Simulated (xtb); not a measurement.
# A workflow on C2H8NSi (SMILES [CH2]CN[SiH3]), part 3 of 3

xtb 6.7.1 later snapshot.

**4. C2H10BClFN2Si: a geometry optimisation at GFN1-xTB (run 3)**

Contents of struc.xyz:

```xyz
18
C2H10BClFN2Si
C     -1.507140     1.444160     0.240840
C     -0.880580     0.202590    -0.233840
N      0.345390    -0.100700     0.462850
Si     1.611650    -1.055490    -0.191470
H     -2.546060     1.632830     0.060980
H     -0.923660     2.170680     0.769900
H     -0.625720     0.271450    -1.305390
H     -1.607160    -0.628460    -0.161370
H      0.230030    -0.048540     1.463290
H      1.241160    -2.452590    -0.477840
H      2.659850    -1.015190     0.824190
H      2.002230    -0.420740    -1.452140
N     -2.456000    -3.778280    -4.517690
B     -2.683190    -2.889150    -3.476960
F     -3.921140    -2.561080    -3.125370
Cl    -1.342920    -2.164070    -2.585220
H     -1.534630    -4.047960    -4.809400
H     -3.209990    -4.198370    -5.033080
```

Run with:

```sh
$ xtb struc.xyz -o tight --uhf 1 --gfn 1 > out.txt
```

Log:

```text
* xtb version 6.7.1
   ID    Z sym.   atoms
    1    6 C      1, 2
    2    7 N      3, 13
    3   14 Si     4
    4    1 H      5-12, 17, 18
    5    5 B      14
    6    9 F      15
    7   17 Cl     16

           -------------------------------------------------
          |                Calculation Setup                |
           -------------------------------------------------

          program call               : xtb struc.xyz -o tight --uhf 1 --gfn 1
          coordinate file            : struc.xyz
          omp threads                :                     1

molecular fragmentation (1/2 indicates fragments):
111111111111222222
# atoms in fragment 1/2:    12     6
 fragment masses (1/2) :       74.18       81.28
CMA distance (Bohr)    :   9.211
constraining FC (au)   :  0.0500

           -------------------------------------------------
          |                 G F N 1 - x T B                 |
           -------------------------------------------------

      * Hamiltonian:
        H0-scaling (s, p, d)           1.850000    2.250000    2.000000
        zeta-weighting                 0.000000
      * Dispersion:
        s8                             2.400000
        a1                             0.630000
        a2                             5.000000
        s9                             0.000000
      * Repulsion:
        kExp                           1.500000
        rExp                           1.000000
      * Coulomb:
        alpha                          2.000000
        third order                    atomic
        anisotropic                    false
      * Halogen bond correction:
        rad-scale                      1.300000
        damping                        0.440000

          ...................................................
          :                      SETUP                      :
          :.................................................:
          :  # basis functions                  64          :
          :  # atomic orbitals                  62          :
          :  # shells                           38          :
          :  # electrons                        49          :
          :  # halogen bonds                     2          :
          :  max. iterations                   250          :
          :  Hamiltonian                  GFN1-xTB          :
          :  restarted?                      false          :
          :  GBSA solvation                  false          :
          :  PC potential                    false          :
          :  electronic temp.          300.0000000     K    :
          :  accuracy                    1.0000000          :
          :  -> integral cutoff          0.2500000E+02      :
          :  -> integral neglect         0.1000000E-07      :
          :  -> SCF convergence          0.1000000E-05 Eh   :
          :  -> wf. convergence          0.2000000E-04 e    :
          :  Broyden damping             0.4000000          :
          :  net charge                          0          :
          :  unpaired electrons                  1          :
          ...................................................

 iter      E             dE          RMSdq      gap      omega  full diag
   1    -28.9130444 -0.289130E+02  0.724E+00    3.90       0.0  T
   2    -28.9962489 -0.832045E-01  0.425E+00    4.29       1.0  T
   3    -28.9965967 -0.347774E-03  0.925E-01    3.24       1.0  T
[... 7 lines of this table left out ...]
  11    -29.0004544 -0.327486E-09  0.118E-05    3.41    1993.7  T

   *** convergence criteria satisfied after 11 iterations ***

         #    Occupation            Energy/Eh            Energy/eV
      -------------------------------------------------------------
         1        2.0000           -0.9141353             -24.8749
       ...           ...                  ...                  ...
        19        2.0000           -0.4695498             -12.7771
        20        2.0000           -0.4640952             -12.6287
        21        2.0000           -0.4567174             -12.4279
[... 8 lines of this table left out ...]
        30                         -0.1393583              -3.7921
       ...                                ...                  ...
        62                          1.4002803              38.1036
      -------------------------------------------------------------
                  HL-Gap            0.1252827 Eh            3.4091 eV
             Fermi-level           -0.3211084 Eh           -8.7378 eV

 SCC (total)                   0 d,  0 h,  0 min,  0.019 sec
 SCC setup                      ...        0 min,  0.000 sec (  0.627%)
 Dispersion                     ...        0 min,  0.000 sec (  0.282%)
 classical contributions        ...        0 min,  0.000 sec (  0.099%)
 integral evaluation            ...        0 min,  0.004 sec ( 20.748%)
 iterations                     ...        0 min,  0.007 sec ( 35.835%)
 molecular gradient             ...        0 min,  0.008 sec ( 41.039%)
 printout                       ...        0 min,  0.000 sec (  1.289%)

[... 35 lines left out ...]
          :   energy convergence         0.1000000E-05 Eh   :
[... 27 lines left out ...]
 * total energy  :   -28.7532443 Eh     change       -0.5009326E-12 Eh
[... 37 lines left out ...]
 * total energy  :   -28.7559558 Eh     change       -0.8943970E-03 Eh
[... 35 lines left out ...]
 * total energy  :   -28.7564819 Eh     change       -0.2921779E-03 Eh
[... 35 lines left out ...]
 * total energy  :   -28.7569626 Eh     change       -0.2827227E-03 Eh
[... 36 lines left out ...]
 * total energy  :   -28.7580957 Eh     change       -0.6649232E-03 Eh
[... 37 lines left out ...]
 * total energy  :   -28.7595976 Eh     change       -0.7602830E-03 Eh
[... 37 lines left out ...]
 * total energy  :   -28.7603432 Eh     change       -0.1289069E-03 Eh
[... 37 lines left out ...]
 * total energy  :   -28.7609677 Eh     change       -0.1644920E-03 Eh
[... 36 lines left out ...]
 * total energy  :   -28.7614588 Eh     change       -0.2758343E-03 Eh
[... 37 lines left out ...]
 * total energy  :   -28.7616571 Eh     change       -0.8296185E-04 Eh
[... 46 lines left out ...]
 * total energy  :   -28.7618162 Eh     change       -0.8699838E-04 Eh
[... 35 lines left out ...]
 * total energy  :   -28.7620052 Eh     change       -0.9562045E-04 Eh
[... 35 lines left out ...]
 * total energy  :   -28.7621580 Eh     change       -0.8975203E-04 Eh
[... 35 lines left out ...]
 * total energy  :   -28.7623295 Eh     change       -0.8403451E-04 Eh
[... 35 lines left out ...]
 * total energy  :   -28.7625177 Eh     change       -0.8653601E-04 Eh
[... 36 lines left out ...]
 * total energy  :   -28.7625806 Eh     change       -0.1405039E-04 Eh
[... 34 lines left out ...]
 * total energy  :   -28.7626097 Eh     change       -0.6628606E-05 Eh
[... 34 lines left out ...]
 * total energy  :   -28.7626239 Eh     change       -0.7264609E-05 Eh
[... 34 lines left out ...]
 * total energy  :   -28.7626488 Eh     change       -0.1451326E-04 Eh
[... 36 lines left out ...]
 * total energy  :   -28.7626836 Eh     change       -0.2366720E-04 Eh
[... 35 lines left out ...]
 * total energy  :   -28.7626873 Eh     change        0.4621928E-05 Eh
[... 46 lines left out ...]
 * total energy  :   -28.7627084 Eh     change       -0.2331467E-05 Eh
[... 32 lines left out ...]
 * total energy  :   -28.7627115 Eh     change       -0.1106621E-05 Eh
[... 31 lines left out ...]
 * total energy  :   -28.7627139 Eh     change       -0.1193906E-05 Eh
[... 31 lines left out ...]
 * total energy  :   -28.7627173 Eh     change       -0.2015829E-05 Eh
[... 33 lines left out ...]
 * total energy  :   -28.7627225 Eh     change       -0.2467695E-05 Eh
[... 32 lines left out ...]
 * total energy  :   -28.7627264 Eh     change       -0.1967970E-05 Eh
[... 33 lines left out ...]
 * total energy  :   -28.7627323 Eh     change       -0.3253255E-05 Eh
[... 33 lines left out ...]
 * total energy  :   -28.7627393 Eh     change       -0.3354757E-05 Eh
[... 33 lines left out ...]
 * total energy  :   -28.7627443 Eh     change       -0.2297029E-05 Eh
[... 33 lines left out ...]
 * total energy  :   -28.7627489 Eh     change       -0.2308999E-05 Eh
[... 34 lines left out ...]
 * total energy  :   -28.7627521 Eh     change       -0.5603066E-06 Eh
[... 33 lines left out ...]
 * total energy  :   -28.7627555 Eh     change       -0.1546434E-05 Eh
[... 43 lines left out ...]
 * total energy  :   -28.7627589 Eh     change       -0.1484787E-05 Eh
[... 20 lines left out ...]
   *** GEOMETRY OPTIMIZATION CONVERGED AFTER 68 ITERATIONS ***
[... 18 lines left out ...]
 final structure:
[... 67 lines left out ...]
          :  -> SCF convergence          0.1000000E-05 Eh   :
[... 11 lines left out ...]
   *** convergence criteria satisfied after 3 iterations ***
[... 16 lines left out ...]
 SCC (total)                   0 d,  0 h,  0 min,  0.015 sec
 SCC setup                      ...        0 min,  0.000 sec (  0.731%)
 Dispersion                     ...        0 min,  0.000 sec (  0.289%)
 classical contributions        ...        0 min,  0.000 sec (  0.147%)
 integral evaluation            ...        0 min,  0.004 sec ( 27.728%)
 iterations                     ...        0 min,  0.002 sec ( 13.628%)
 molecular gradient             ...        0 min,  0.008 sec ( 55.924%)
 printout                       ...        0 min,  0.000 sec (  1.439%)

         :::::::::::::::::::::::::::::::::::::::::::::::::::::
         ::                     SUMMARY                     ::
         :::::::::::::::::::::::::::::::::::::::::::::::::::::
         :: total energy             -28.762759676188 Eh    ::
         :: gradient norm              0.000157798490 Eh/a0 ::
         :: HOMO-LUMO gap              3.035502862000 eV    ::
         ::.................................................::
         :: SCC energy               -29.006866750397 Eh    ::
         :: -> electrostatic           0.059031500231 Eh    ::
         :: repulsion energy           0.251912560293 Eh    ::
         :: dispersion energy         -0.007805486084 Eh    ::
         :: halogen bond corr.         0.000000000000 Eh    ::
         :: add. restraining           0.000000000000 Eh    ::
         :: total charge              -0.000000000000 e     ::
         :::::::::::::::::::::::::::::::::::::::::::::::::::::

           -------------------------------------------------
          |                Property Printout                |
           -------------------------------------------------

    * Orbital Energies and Occupations

         #    Occupation            Energy/Eh            Energy/eV
      -------------------------------------------------------------
         1        2.0000           -0.9357470             -25.4630
       ...           ...                  ...                  ...
        13        2.0000           -0.5439194             -14.8008
        14        2.0000           -0.5145350             -14.0012
        15        2.0000           -0.5124124             -13.9435
[... 20 lines of this table left out ...]
        36                         -0.0644797              -1.7546
       ...                                ...                  ...
        62                          1.6027308              43.6125
      -------------------------------------------------------------
                  HL-Gap            0.1115527 Eh            3.0355 eV
             Fermi-level           -0.3205451 Eh           -8.7225 eV

  Mulliken/CM5 charges         n(s)   n(p)   n(d)
     1     -0.12789 -0.22935   1.075  3.053  0.000
     2      0.11019  0.06077   1.002  2.888  0.000
     3     -0.40768 -0.72584   1.452  3.956  0.000
[... 14 lines of this table left out ...]
    18      0.23701  0.43613   0.763  0.000  0.000

Wiberg/Mayer (AO) data.
largest (>0.10) Wiberg bond orders for each atom

 ---------------------------------------------------------------------------
     #   Z sym  total        # sym  WBO       # sym  WBO       # sym  WBO
 ---------------------------------------------------------------------------
     1   6      3.233 --     2      1.088     5      0.989     6      0.987
     2   6      3.972 --     1      1.088     8      0.975     7      0.946
                             3      0.911
     3   7      3.254 --     4      1.299     9      0.913     2      0.911
     4  14      4.480 --     3      1.299    12      0.946    11      0.945
                            10      0.942    16      0.223
[... 13 lines of this table left out ...]
    18   1      0.945 --    13      0.917
 ---------------------------------------------------------------------------

Topologies differ in total number of bonds
Writing topology from bond orders to xtbtopo.mol

 dipole moment from electron density (au)
     X       Y       Z
  -1.0587  -1.4100  -0.8975  total (Debye):    5.029

           -------------------------------------------------
          |                Geometry Summary                 |
           -------------------------------------------------

      molecular mass/u    :      155.4621532
   center of mass at/Å    :       -0.7977138      -1.3099789      -1.8001769
  moments of inertia/u·Å² :        0.2937083E+03   0.6221769E+03   0.8286512E+03
rotational constants/cm⁻¹ :        0.5739584E-01   0.2709460E-01   0.2034346E-01

 * 15 selected distances

     #   Z          #   Z                                           value/Å
     1   6          2   6                                         1.4752212
     3   7          4  14                                         1.7251650
     1   6          5   1                                         1.0782464
     1   6          6   1                                         1.0788666
     2   6          7   1                                         1.0969763
     2   6          8   1                                         1.0968050
     3   7          9   1                                         1.0148127
     4  14         10   1                                         1.4491862
     4  14         11   1                                         1.4599942
     4  14         12   1                                         1.4430804
    13   7         14   5                                         1.3840298
    14   5         15   9                                         1.3415064
    14   5         16  17                                         1.7533134 (max)
    13   7         17   1                                         1.0015111 (min)
    13   7         18   1                                         1.0027345

 * 8 distinct bonds (by element types)

   Z      Z             #   av. dist./Å        max./Å        min./Å
   1 H    6 C           4     1.0877236     1.0969763     1.0782464
   6 C    6 C           1     1.4752212     1.4752212     1.4752212
   1 H    7 N           3     1.0063528     1.0148127     1.0015111
[... 4 lines of this table left out ...]
   5 B   17 Cl          1     1.7533134     1.7533134     1.7533134

optimized geometry written to: xtbopt.xyz

           -------------------------------------------------
          | TOTAL ENERGY              -28.762759676188 Eh   |
          | GRADIENT NORM               0.000157798490 Eh/α |
          | HOMO-LUMO GAP               3.035502862000 eV   |
           -------------------------------------------------

------------------------------------------------------------------------
------------------------------------------------------------------------
 total:
 * wall-time:     0 d,  0 h,  0 min,  1.147 sec
 *  cpu-time:     0 d,  0 h,  0 min,  1.147 sec
 * ratio c/w:     1.000 speedup
 SCF:
 * wall-time:     0 d,  0 h,  0 min,  0.019 sec
 *  cpu-time:     0 d,  0 h,  0 min,  0.019 sec
 * ratio c/w:     1.000 speedup
 ANC optimizer:
 * wall-time:     0 d,  0 h,  0 min,  1.120 sec
 *  cpu-time:     0 d,  0 h,  0 min,  1.120 sec
 * ratio c/w:     1.000 speedup
```

Standard error:

```text
normal termination of xtb
```

It also wrote xtbopt.xyz:

```text
18
 energy: -28.762759676188 gnorm: 0.000157798490 xtb: 6.7.1
C           -1.48722141372968        1.39629026557383        0.25745414131026
C           -1.39049330310336        0.14581373474987       -0.51922427891571
N           -0.24496990710574       -0.64506127046544       -0.00742470982237
Si           1.18725194449751       -1.33776694153856       -0.67457769984350
H           -2.34630270555223        1.59902613840681        0.87672198219227
H           -0.59740605171964        1.98525859409525        0.41650694778663
H           -1.20697966815600        0.35451482989313       -1.58041388822533
H           -2.31493897291439       -0.43993897461507       -0.44659554150361
H           -0.35376071228640       -0.69387474737687        1.00035826596112
H            1.10897428934492       -2.75194087721865       -0.98137575688707
H            2.08635410813821       -1.27007744938773        0.47373234714955
H            1.79029930356773       -0.52622028165293       -1.70424104620386
N           -2.06301049681358       -3.60663563865330       -3.75462824057357
B           -1.84657235511851       -2.36263781934903       -3.18791661282149
F           -2.90106970123579       -1.67565925022199       -2.72344382377242
Cl          -0.25944332642853       -1.62657658046250       -3.07240704885264
H           -1.32534764578015       -4.18210821226734       -4.11199230253864
H           -2.98324338560298       -4.00131551950884       -3.80825273444015
```

Wall time 1.2 s (1 thread of Arm Neoverse V1, shared host).

The path in brief:

```
step  energy from the first frame kept (eV)
   0                                 0.0000
   3                                -0.0801
   6                                -0.1012
   9                                -0.1522
  12                                -0.1932
  15                                -0.2160
  18                                -0.2289
  21                                -0.2358
  24                                -0.2426
  27                                -0.2500
  30                                -0.2541
  33                                -0.2550
  36                                -0.2559
  39                                -0.2571
  42                                -0.2575
  45                                -0.2576
  48                                -0.2578
  51                                -0.2580
  54                                -0.2582
  57                                -0.2584
  60                                -0.2586
  63                                -0.2588
  66                                -0.2589
  67                                -0.2589
```

After the run. Bond lengths: C1–C2 1.475 Å, C2–N3 1.483 Å, N3–Si4 1.725 Å, N13–B14 1.384 Å, B14–F15 1.342 Å, B14–Cl16 1.753 Å, C1–H5 1.078 Å, C1–H6 1.079 Å, C2–H7 1.097 Å, C2–H8 1.097 Å, N3–H9 1.015 Å, Si4–H10 1.449 Å, Si4–H11 1.460 Å, Si4–H12 1.443 Å, N13–H17 1.002 Å, N13–H18 1.003 Å. Some angles: C1–C2–N3 108.7°, C2–N3–Si4 136.2°, N13–B14–F15 118.6°, N13–B14–Cl16 123.1°, F15–B14–Cl16 118.3°, C1–C2–H7 111.0°, C1–C2–H8 111.3°, N3–C2–H7 107.8°, N3–C2–H8 110.1°, C2–C1–H5 120.9°.

**5. Outcome**

What follows sums up all 3 parts.

| quantity | value |
| --- | --- |
| run 1, GFN1-xTB: total energy at the end | -13.54863 Eh |
| run 1, GFN1-xTB: dipole moment | 1.38 D |
| run 1, GFN1-xTB: HOMO energy (partly filled) | -9.60 eV |
| run 1, GFN1-xTB: LUMO energy | -5.08 eV |
| run 1, GFN1-xTB: dispersion energy | -9.88 kJ/mol |
| BNH2ClF: total energy at the end | -15.20567 Eh |
| BNH2ClF: dipole moment | 3.54 D |
| BNH2ClF: HOMO energy | -12.31 eV |
| BNH2ClF: LUMO energy | -5.63 eV |
| BNH2ClF: HOMO–LUMO gap | 6.69 eV |
| BNH2ClF: dispersion energy | -3.71 kJ/mol |
| C2H10BClFN2Si: total energy at the end | -28.76276 Eh |
| C2H10BClFN2Si: dipole moment | 5.03 D |
| C2H10BClFN2Si: HOMO energy (partly filled) | -9.12 eV |
| C2H10BClFN2Si: LUMO energy | -6.08 eV |
| C2H10BClFN2Si: dispersion energy | -20.49 kJ/mol |

The optimisation (run 1, GFN1-xTB) took 56 steps and changed the energy by -0.103 eV. The optimisation (BNH2ClF) took 7 steps and changed the energy by -0.009 eV. The optimisation (C2H10BClFN2Si) took 68 steps and changed the energy by -0.259 eV. Mulliken charges (C2H10BClFN2Si) run from -0.48 on N13 to +0.55 on B14.
